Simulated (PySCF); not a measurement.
# CH3AlF2O (SMILES C[O][Al]([F])[F]): levels of theory compared

Aim: a comparison of 5 runs (PBE0/3-21G, B3LYP/6-31G*, PBE0/def2-SVP, CCSD(T)/6-31G**) of CH3AlF2O. Input form: a Python script.

The results are computed with PySCF 2.14.0.

## 1. Starting point

The species is CH3AlF2O (8 atoms), meant as a singlet with charge 0. As SMILES, `C[O][Al]([F])[F]`. The shape is that of a PBE0-D4/def2-TZVP optimisation.

Bond lengths: C1–O2 1.401 Å, O2–Al3 1.661 Å, Al3–F4 1.634 Å, Al3–F5 1.639 Å, C1–H6 1.095 Å, C1–H7 1.094 Å, C1–H8 1.094 Å. Angles: C1–O2–Al3 136.9°, O2–Al3–F4 119.6°, O2–Al3–F5 122.1°, F4–Al3–F5 118.3°, O2–C1–H6 112.5°, O2–C1–H7 109.7°, O2–C1–H8 109.7°, H6–C1–H7 108.4°, H6–C1–H8 108.4°, H7–C1–H8 108.1°.

## 2. Energy and forces at PBE0/3-21G (run 1)

Input file calc.py:

```python
from pyscf import gto, dft

mol = gto.Mole()
mol.atom = [
    ('C', (-0.239000, 0.900700, 0.881500)),
    ('O', (-0.459800, -0.316300, 0.222600)),
    ('Al', (0.227600, -1.156300, -1.035300)),
    ('F', (-0.392600, -2.602700, -1.474500)),
    ('F', (1.520300, -0.581200, -1.861800)),
    ('H', (0.609600, 1.454200, 0.465200)),
    ('H', (-0.042800, 0.715700, 1.941600)),
    ('H', (-1.131100, 1.528900, 0.804800)),
]
mol.spin = 0
mol.basis = '3-21g'
mol.verbose = 4
mol.max_memory = 1860
mol.build()

mf = dft.RKS(mol)
mf.xc = 'pbe0'
mf.grids.level = 5
mf.conv_tol = 1e-10
mf.kernel()
if not mf.converged:
    mf = mf.newton().run(mf.mo_coeff, mf.mo_occ)

e_final = mf.e_tot
print(f'total energy: {e_final:.8f} hartree')
grad = mf.nuc_grad_method().kernel()
mf.analyze()
```

Started as:

```sh
$ OMP_NUM_THREADS=1 python calc.py
```

Standard output:

```text
PySCF version 2.14.0

[... 94 lines left out ...]
Two-electron Coulomb Energy =          495.083262027966782
[... 9 lines left out ...]
MO #7   energy= -2.73517650476363  occ= 2
[... 7 lines left out ...]
MO #15  energy= -0.468995875682341 occ= 2
[... 7 lines left out ...]
MO #23  energy= -0.303743214708429 occ= 2
[... 7 lines left out ...]
MO #31  energy= 0.20640699621631   occ= 0
[... 7 lines left out ...]
MO #39  energy= 0.778203477444998  occ= 0
[... 7 lines left out ...]
MO #47  energy= 1.8461354893899    occ= 0
[... 7 lines left out ...]
MO #55  energy= 3.37006549609952   occ= 0
[... 66 lines left out ...]
Dipole moment(X, Y, Z, Debye):  0.12668,  1.93525,  1.26160
```

Run time: 14 s. Hardware: 1 thread of Arm Neoverse V2, shared host; peak memory 0.57 GiB.

## 3. Energy and forces at B3LYP/6-31G(d) (spherical functions) (run 2)

Input file run.py:

```python
import pyscf.grad
from pyscf import gto, dft

mol = gto.M(
    atom='''
C   -0.239000   0.900700   0.881500
O   -0.459800  -0.316300   0.222600
Al   0.227600  -1.156300  -1.035300
F   -0.392600  -2.602700  -1.474500
F    1.520300  -0.581200  -1.861800
H    0.609600   1.454200   0.465200
H   -0.042800   0.715700   1.941600
H   -1.131100   1.528900   0.804800
''',
    basis='6-31g*',
    verbose=4,
    max_memory=1860,
)

mf = dft.RKS(mol)
mf.xc = 'b3lyp'
mf.grids.level = 5
mf.conv_tol = 1e-10
mf.kernel()
if not mf.converged:
    mf = mf.newton().run(mf.mo_coeff, mf.mo_occ)

energy = mf.e_tot
print(f'total energy: {energy:.8f} hartree')
grad = mf.Gradients().kernel()
dip = mf.dip_moment()
pop, q = mf.mulliken_pop()
```

Started as:

```sh
$ OMP_NUM_THREADS=1 python run.py
```

Standard output:

```text
PySCF version 2.14.0

[... 78 lines left out ...]
converged SCF energy = -557.428185604639
total energy: -557.42818560 hartree
[... 12 lines left out ...]
Dipole moment(X, Y, Z, Debye):  0.00303,  1.68396,  1.20018
[... 89 lines left out ...]
charge of    7H =      0.15092
```

Wall time 29 s (1 thread of Arm Neoverse V2, shared host); peak memory 0.79 GiB.

Runs 3 to 4 aren't shown in full; the table further down has their settings and results.

## 4. The energy at CCSD(T)/6-31G(d,p) (spherical functions) (run 5)

Input file run.py:

```python
from pyscf import gto, scf, cc

molecule = gto.M(
    atom='''
C   -0.239000   0.900700   0.881500
O   -0.459800  -0.316300   0.222600
Al   0.227600  -1.156300  -1.035300
F   -0.392600  -2.602700  -1.474500
F    1.520300  -0.581200  -1.861800
H    0.609600   1.454200   0.465200
H   -0.042800   0.715700   1.941600
H   -1.131100   1.528900   0.804800
''',
    verbose=4,
    basis='6-31g**',
    max_memory=1860,
)

mf = scf.RHF(molecule)
mf.conv_tol = 1e-10
mf.kernel()
if not mf.converged:
    mf = mf.newton().run(mf.mo_coeff, mf.mo_occ)

mycc = cc.CCSD(mf, frozen=9)
mycc.kernel()
e_t = mycc.ccsd_t()
energy = mycc.e_tot + e_t
print('Final energy', energy)
mf.analyze()
```

Started as:

```sh
$ OMP_NUM_THREADS=1 python run.py
```

Standard output:

```text
PySCF version 2.14.0

[... 92 lines left out ...]
CCSD converged
[... 16 lines left out ...]
MO #5   energy= -11.2879901367692  occ= 2
[... 11 lines left out ...]
MO #17  energy= -0.638117768066311 occ= 2
[... 11 lines left out ...]
MO #29  energy= 0.277384160580796  occ= 0
[... 11 lines left out ...]
MO #41  energy= 0.827687979208945  occ= 0
[... 11 lines left out ...]
MO #53  energy= 1.59346887216817   occ= 0
[... 11 lines left out ...]
MO #65  energy= 2.13358613775251   occ= 0
[... 11 lines left out ...]
MO #77  energy= 2.58517640137579   occ= 0
[... 11 lines left out ...]
MO #89  energy= 3.77965668893321   occ= 0
[... 100 lines left out ...]
Dipole moment(X, Y, Z, Debye):  0.04743,  1.85612,  1.28056
```

Run time: 52 s. Hardware: 1 thread of Arm Neoverse V2, shared host; peak memory 0.48 GiB.

## 5. Overview of the runs

```csv
run,level,Cartesian functions,task,energy (Eh),dipole moment (D) of the reference,HOMO energy (eV),LUMO energy (eV),wall time
1,PBE0/3-21G,no,gradient,-553.932595,2.31,-8.05,-0.44,14 s
2,B3LYP/6-31G* (spherical functions),no,gradient,-557.428186,2.07,-8.18,-1.01,29 s
3,B3LYP/6-31G* (Cartesian functions),yes,gradient,-557.435186,2.07,-8.18,-1.04,30 s
4,PBE0/def2-SVP,no,gradient,-556.679170,2.15,-8.57,-0.73,27 s
5,CCSD(T)/6-31G** (spherical functions),no,energy,-556.209182,2.26,-12.54,2.32,52 s
```

## 6. What came out

| quantity | value |
| --- | --- |
| run 5: total energy | -556.20918 Eh |
| run 5: dipole moment (Hartree–Fock density) | 2.26 D |
| run 5: HOMO energy (Hartree–Fock orbitals) | -12.54 eV |
| run 5: LUMO energy (Hartree–Fock orbitals) | 2.32 eV |
| run 5: HOMO–LUMO gap (Hartree–Fock orbitals) | 14.86 eV |
| run 5: correlation energy (9 core orbitals frozen) | -753.7 mEh |
| run 5: (T) correction | -13.89 mEh |
| run 5: T1 diagnostic | 0.013 |

What this shows: Over runs 1, 2, 3, 4 the dipole moment (its size) runs from 2.07 D (B3LYP/6-31G*) to 2.31 D (PBE0/3-21G). The two ends differ in method and basis. Over runs 1, 2, 3, 4 the HOMO–LUMO gap runs from 7.14 eV (B3LYP/6-31G*) to 7.85 eV (PBE0/def2-SVP). Totals of different functionals can't be ranked against each other. All runs together took 2.5 min, the longest 52 s.
